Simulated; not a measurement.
# TiSi: magnetic states, part 2 of 2

This session on TiSi sets out to find which magnetic order is lowest, then follow the energy without spin against volume.

DFT r2SCAN, scalar-relativistic, plane waves, PAW. The steps go on from the part before.

### 6 V/V0 = 1.12, start: no spin polarisation

The input, input.yaml:

```yaml
crystal:
  lattice:
    - [0.0, 3.0083727145, 3.0083727145]
    - [3.0083727145, 0.0, 3.0083727145]
    - [3.0083727145, 3.0083727145, 0.0]
  atoms:
    - { symbol: Ti, position: [0.0, 0.0, 0.0] }
    - { symbol: Si, position: [0.25, 0.25, 0.25] }
basis:
  ecutwfc: 500
kpoints:
  mp_grid: { grid: [10, 10, 10] }
hamiltonian:
  xc: r2scan
scf:
  occupations: { method: gaussian, width: 0.02 }
output:
  forces: true
  stress: true
  eigenvalues: true
```

Run with:

```bash
dft run input.yaml --threads 1 --pin off --max-ram 2560MiB --backend cpu --events-out ev --progress --plain --runs-dir out
```

Output, cut to the lines that bear on the results:

```text
Warning: RAYON_NUM_THREADS=1 ignored (pool sized by the plan → 1); use --threads N
[...]
Pseudopotentials: kind: paw
Pseudopotential: Ti, paw, valence charge 12, recommended cutoff 500 eV (meta_gga), Ti.paw
Pseudopotential: Si, paw, valence charge 4, recommended cutoff 500 eV (meta_gga), Si.paw
Functional definition: r2SCAN
[...]
Crystal: 2 atoms, lattice volume = 54.453 Å³
Basis set: ecut = 500 eV, 1411 PW (Γ), exchange–correlation on 128×128×128 points (64 copies of the dense FFT grid, shifted against one another)
Bands: 12, of which v1, the nominal top of the filled ones, is band 8 counted from 1 (7 counted from 0)
Symmetry: 24 space group operations
Space group: F-43m (ITA 216), of the structure as read, at distance tolerance 3.8e-5 Å
k-points: 47 of 1000 (time reversal used)
[...]
SCF iter   1: F=—  HF=-3142.200154 eV  |F-HF|=—  |Δ(HF+E_count)|=         —  Δρ=2.07e-2  dr2=3.58e-1  dr2_τ=2.48e-2  ethr=1.77e-3  ⟨swp⟩=6.3  Hψ=3628  notcnv=0
[...]
SCF iter   8: F=-3142.180077 eV  HF=-3142.180077 eV  |F-HF|=8.50e-9  |Δ(HF+E_count)|=   2.96e-8  Δρ=3.59e-6  dr2=9.61e-9  dr2_τ=3.74e-10  ethr=6.25e-10  ⟨swp⟩=4.7  Hψ=2100  notcnv=0
[...]
SCF converged after 8 iterations
Free energy (F): -3142.180077 eV
[...]
E sigma→0 (E₀):  -3142.180077 eV
Fermi energy:    4.888561 eV
[...]
--- Forces (eV/Å), atoms counted from 1 ---
  atom   1  Ti     0.00000000    -0.00000000     0.00000000
  atom   2  Si     0.00000000    -0.00000000     0.00000000
[...]
--- Stress (GPa, compression-positive) ---
       -6.144089       0.000000      -0.000000
       -0.000000      -6.144089       0.000000
       -0.000000       0.000000      -6.144089
  P = ⅓ Tr σ = -6.1441 GPa (-61.441 kbar)
--- Band table (eV; the first three rows and the last of 47) ---
  k-point 0: bands = ["-54.7000", "-29.8702", "-29.8702", "-29.8702", "-3.0695", "3.8738", "3.8738", "3.8738", "6.0689", "6.0689", "10.4212", "10.5108"]
[...]
```

Wall time 10 s (1 thread of Intel Xeon Platinum 8259CL at 2.50GHz (Skylake/Cascade Lake), shared host); peak memory 0.52 GiB.

Result: -1571.0900 eV/atom at zero smearing, pressure -6.14 GPa and a gap of 0.47 eV on the mesh.

### 7 V/V0 = 1.2, start: no spin polarisation

input.yaml: that of step 6 with these lines changed.

```diff
@@ -2,5 +2,5 @@
   lattice:
-    - [0.0, 3.0083727145, 3.0083727145]
-    - [3.0083727145, 0.0, 3.0083727145]
-    - [3.0083727145, 3.0083727145, 0.0]
+    - [0.0, 3.0783598225, 3.0783598225]
+    - [3.0783598225, 0.0, 3.0783598225]
+    - [3.0783598225, 3.0783598225, 0.0]
   atoms:
@@ -20 +20,5 @@
   eigenvalues: true
+  write_density: true
+  write_potential: true
+  elf: true
+  volumetric_format: npy
```

Run with:

```bash
dft run input.yaml --threads 1 --pin off --max-ram 2560MiB --backend cpu --events-out ev --progress --plain --runs-dir out
```

Output, cut to the lines that bear on the results:

```text
Warning: RAYON_NUM_THREADS=1 ignored (pool sized by the plan → 1); use --threads N
[...]
[... 4 set-up lines as earlier in the session ...]
[...]
Crystal: 2 atoms, lattice volume = 58.343 Å³
Basis set: ecut = 500 eV, 1459 PW (Γ), exchange–correlation on 128×128×128 points (64 copies of the dense FFT grid, shifted against one another)
Bands: 12, of which v1, the nominal top of the filled ones, is band 8 counted from 1 (7 counted from 0)
[... 1 set-up line as earlier in the session ...]
Space group: F-43m (ITA 216), of the structure as read, at distance tolerance 3.9e-5 Å
k-points: 47 of 1000 (time reversal used)
[...]
SCF iter   1: F=—  HF=-3142.022536 eV  |F-HF|=—  |Δ(HF+E_count)|=         —  Δρ=2.05e-2  dr2=3.85e-1  dr2_τ=2.56e-2  ethr=1.77e-3  ⟨swp⟩=6.3  Hψ=3571  notcnv=0
[...]
SCF iter   8: F=-3141.998075 eV  HF=-3141.998075 eV  |F-HF|=5.08e-10  |Δ(HF+E_count)|=   5.80e-9  Δρ=1.51e-6  dr2=1.04e-9  dr2_τ=3.18e-10  ethr=6.25e-10  ⟨swp⟩=8.5  Hψ=3298  notcnv=0
[...]
SCF converged after 8 iterations
Free energy (F): -3141.998075 eV
[...]
E sigma→0 (E₀):  -3141.998075 eV
Fermi energy:    4.326934 eV
[...]
--- Forces (eV/Å), atoms counted from 1 ---
  atom   1  Ti     0.00000000    -0.00000000    -0.00000000
  atom   2  Si     0.00000000    -0.00000000     0.00000000
[...]
--- Stress (GPa, compression-positive) ---
       -8.686447      -0.000000      -0.000000
        0.000000      -8.686447       0.000000
       -0.000000       0.000000      -8.686447
  P = ⅓ Tr σ = -8.6864 GPa (-86.864 kbar)
--- Band table (eV; the first three rows and the last of 47) ---
  k-point 0: bands = ["-55.4095", "-30.5703", "-30.5703", "-30.5703", "-3.4297", "3.3615", "3.3615", "3.3615", "5.4423", "5.4423", "9.4239", "9.5190"]
[...]
```

Wall time 14 s (1 thread of Intel Xeon Platinum 8259CL at 2.50GHz (Skylake/Cascade Lake), shared host); peak memory 0.55 GiB.

The maps below are laid out on this run's own conventional cell (a, b, c = 6.157, 6.157, 6.157 Å).

Density in a lattice plane of the grid's cell (edges 6.16 and 6.16 Å, at 0.000 of the third edge), which holds Ti.

Ten even steps from ' ' (0.02 e/Å³) to '@' (10.16 e/Å³):
```
%%**--                                      --**
--::..                                      ..::
                                                
                                                
                                                
                                                
                                                
                    ..::--::..                  
                    --**%%**--                  
                  ..==%%@@%%==..                
                    --**%%**--                  
                    ..::--::..                  
                                                
                                                
                                                
                                                
                                                
--::..                                      ..::
%%**--                                      --**
@@%%==..                                  ..==%%
```
Columns run along the first of these edges and rows up along the second, over one cell in 24 and 20 even steps from the bottom left corner. Atoms in the plane (fractional): Ti at (0.00, 0.00), Ti at (0.50, 0.50).

ELF in the same plane.

Values, 12 rows by 12 columns:
```
0.53 0.55 0.10 0.27 0.23 0.09 0.04 0.09 0.22 0.27 0.09 0.54
0.06 0.10 0.42 0.64 0.51 0.23 0.08 0.23 0.51 0.64 0.42 0.09
0.06 0.27 0.64 0.71 0.64 0.27 0.06 0.27 0.64 0.71 0.64 0.27
0.08 0.22 0.51 0.64 0.42 0.10 0.06 0.09 0.42 0.64 0.51 0.22
0.04 0.09 0.22 0.27 0.10 0.55 0.53 0.54 0.09 0.27 0.23 0.09
0.02 0.04 0.08 0.06 0.06 0.53 0.00 0.53 0.06 0.06 0.08 0.04
0.04 0.09 0.22 0.27 0.09 0.54 0.53 0.55 0.10 0.27 0.23 0.09
0.08 0.23 0.51 0.64 0.42 0.09 0.06 0.10 0.42 0.64 0.51 0.23
0.06 0.27 0.64 0.71 0.64 0.27 0.06 0.27 0.64 0.71 0.64 0.27
0.06 0.09 0.42 0.64 0.51 0.22 0.08 0.22 0.51 0.64 0.42 0.10
0.53 0.54 0.09 0.27 0.23 0.09 0.04 0.09 0.22 0.27 0.10 0.55
0.00 0.53 0.06 0.06 0.08 0.04 0.02 0.04 0.08 0.06 0.06 0.53
```
Columns run along the first of these edges and rows up along the second, over one cell in 12 and 12 even steps from the bottom left corner. Atoms in the plane (fractional): Ti at (0.00, 0.00), Ti at (0.50, 0.50).

Both are smooth fields of the valence electrons: close to the nuclei they are not physical.

Outside the cores ELF peaks at 0.90 on the Si–Ti line, 1.0 Å from Si.

This run gives -1570.9990 eV/atom at zero smearing, pressure -8.69 GPa and a gap of 0.54 eV on the mesh.

### 8 V/V0 = 1.3, start: no spin polarisation

The input, input.yaml:

```yaml
crystal:
  lattice:
    - [0.0, 3.1615987479, 3.1615987479]
    - [3.1615987479, 0.0, 3.1615987479]
    - [3.1615987479, 3.1615987479, 0.0]
  atoms:
    - { symbol: Ti, position: [0.0, 0.0, 0.0] }
    - { symbol: Si, position: [0.25, 0.25, 0.25] }
basis:
  ecutwfc: 500
kpoints:
  mp_grid: { grid: [10, 10, 10] }
hamiltonian:
  xc: r2scan
scf:
  occupations: { method: gaussian, width: 0.02 }
output:
  forces: true
  stress: true
  eigenvalues: true
```

Run with:

```bash
dft run input.yaml --threads 1 --pin off --max-ram 2560MiB --backend cpu --events-out ev --progress --plain --runs-dir out
```

Output, cut to the lines that bear on the results:

```text
Warning: RAYON_NUM_THREADS=1 ignored (pool sized by the plan → 1); use --threads N
[...]
[... 4 set-up lines as earlier in the session ...]
[...]
Crystal: 2 atoms, lattice volume = 63.205 Å³
Basis set: ecut = 500 eV, 1639 PW (Γ), exchange–correlation on 144×144×144 points (64 copies of the dense FFT grid, shifted against one another)
Bands: 12, of which v1, the nominal top of the filled ones, is band 8 counted from 1 (7 counted from 0)
[... 1 set-up line as earlier in the session ...]
Space group: F-43m (ITA 216), of the structure as read, at distance tolerance 4.0e-5 Å
k-points: 47 of 1000 (time reversal used)
[...]
SCF iter   1: F=—  HF=-3141.724266 eV  |F-HF|=—  |Δ(HF+E_count)|=         —  Δρ=1.97e-2  dr2=3.89e-1  dr2_τ=2.61e-2  ethr=1.77e-3  ⟨swp⟩=6.4  Hψ=3511  notcnv=0
[...]
SCF iter   8: F=-3141.701079 eV  HF=-3141.701079 eV  |F-HF|=1.31e-8  |Δ(HF+E_count)|=   6.67e-9  Δρ=4.69e-6  dr2=1.47e-8  dr2_τ=1.25e-9  ethr=3.91e-10  ⟨swp⟩=2.0  Hψ=1874  notcnv=0
[...]
SCF converged after 8 iterations
Free energy (F): -3141.701079 eV
[...]
E sigma→0 (E₀):  -3141.701079 eV
Fermi energy:    3.721467 eV
[...]
--- Forces (eV/Å), atoms counted from 1 ---
  atom   1  Ti     0.00000000    -0.00000000    -0.00000000
  atom   2  Si     0.00000000     0.00000000    -0.00000000
[...]
--- Stress (GPa, compression-positive) ---
      -10.710125      -0.000000      -0.000000
       -0.000000     -10.710125       0.000000
       -0.000000       0.000000     -10.710125
  P = ⅓ Tr σ = -10.7101 GPa (-107.101 kbar)
--- Band table (eV; the first three rows and the last of 47) ---
  k-point 0: bands = ["-56.1742", "-31.3269", "-31.3269", "-31.3269", "-3.8195", "2.8071", "2.8071", "2.8071", "4.7606", "4.7606", "8.3262", "8.4409"]
[...]
```

It took 14 s on 1 thread of Intel Xeon Platinum 8259CL at 2.50GHz (Skylake/Cascade Lake), shared host; peak memory 0.62 GiB.

Read-out: -1570.8505 eV/atom at zero smearing, pressure -10.71 GPa and a gap of 0.60 eV on the mesh.

### 9 What the volume changes

The cell is scaled evenly at fixed fractional positions; V0 is the volume of the base cell. Start: no spin polarisation.

| V/V0 | energy above the lowest (meV/atom) | pressure (GPa) |
| --- | --- | --- |
| 1.06 | 0.00 | -3.5 |
| 1.12 | 44.4 | -6.1 |
| 1.20 | 135 | -8.7 |
| 1.30 | 284 | -10.7 |

### 10 Results

This closing draws on all 2 parts.

| quantity | value |
| --- | --- |
| magnetic state | non-magnetic from all starts in the table |
| lowest point, start “no spin polarisation” | V/V0 = 1.06 |

What this shows: No start in the table keeps a moment. For the start “no spin polarisation” the lowest point lies at V/V0 = 1.06, the smallest volume tried; all points are expanded cells, and the minimum lies below them.
